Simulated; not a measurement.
CH4FOSSb, SMILES O[C](F)(S)[SbH2], a single point in a Gaussian basis

Computed with the Python package of the program (0.2.0).

Notebook, run cell by cell (the value of a cell's last expression is shown):

```python
import dft as az
```

```python
config = {
    "basis_set": "def2-SVP",
    "functional": "r2scan",
}
```

```python
GEOMETRY = """
O     0.90540    0.50780    0.65960
C     0.13910   -0.15580   -0.32950
F     0.91370   -1.12140   -0.91820
S    -0.38970    0.99760   -1.61490
Sb   -1.55130   -1.12640    0.58550
H     1.70290    0.86430    0.22110
H     0.85910    1.30710   -2.05640
H    -0.51600   -1.68880    1.92240
H    -1.97470    0.36930    1.51330
"""

ch4fossb = az.Crystal.molecule()
for line in GEOMETRY.strip().splitlines():
    symbol, *xyz = line.split()
    ch4fossb = ch4fossb.atom(symbol, [float(v) for v in xyz])
```

```python
setup = ch4fossb.calculation().basis(gaussian=config["basis_set"]).functional(config["functional"])
trace = []
result = setup.session().plan().execute(on_event=trace.append)
summary = result.report
```

    

```python
summary["converged"], summary["free_energy_ev"]
```

    (True, -23228.888693917514)

```python
summary["n_occupied"], summary["n_virtual"]
```

    ([33, 33], [73, 73])

```python
for event in trace:
    if event["event"] == "mean_field_evaluation" and event["data"]["evaluation"] <= 25:
        print("pass {evaluation:3d}  E = {energy_ev:.6f} eV  gradient {gradient_ev:.1e}".format(**event["data"]))
```

    pass   1  E = -23225.386911 eV  gradient 4.4e+01
    pass   2  E = -23217.555606 eV  gradient 7.6e+01
    pass   3  E = -23228.779597 eV  gradient 8.5e+00
    pass   4  E = -23228.914296 eV  gradient 3.7e+00
    pass   5  E = -23228.934439 eV  gradient 1.3e+00
    pass   6  E = -23228.937544 eV  gradient 2.5e-01
    pass   7  E = -23228.940720 eV  gradient 2.7e-01
    pass   8  E = -23228.940903 eV  gradient 7.0e-02
    pass   9  E = -23228.888631 eV  gradient 1.5e-01
    pass  10  E = -23228.888678 eV  gradient 4.8e-02
    pass  11  E = -23228.888674 eV  gradient 6.5e-02
    pass  12  E = -23228.888684 eV  gradient 5.3e-03
    pass  13  E = -23228.888684 eV  gradient 1.5e-03
    pass  14  E = -23228.888684 eV  gradient 1.6e-04
    pass  15  E = -23228.888684 eV  gradient 2.0e-04
    pass  16  E = -23228.888684 eV  gradient 7.4e-05
    pass  17  E = -23228.888684 eV  gradient 7.4e-05

```python
print(f"E = {summary['free_energy_ev']:.6f} eV = {summary['free_energy_ev'] / 27.211386246:.7f} Ha")
print("converged:", summary["converged"], " doubts:", summary["published_state_doubts"] or "none")
```

    E = -23228.888694 eV = -853.6459144 Ha
    converged: True  doubts: none

Total energies depend on the basis set; only differences at equal settings carry meaning. The geometry is a force-field or estimated start, not a minimum of this method, and the basis set is short of its limit. def2 sets replace the cores of elements past krypton by effective core potentials. Early passes use coarser integrals and grids, so their energies can't be compared with the last. Wall time of the script: 7.8 s on 1 thread of Arm Neoverse V1 (shared host), peak memory 0.22 GiB.

(Lines on the test bed's own set-up are left out of the output.)
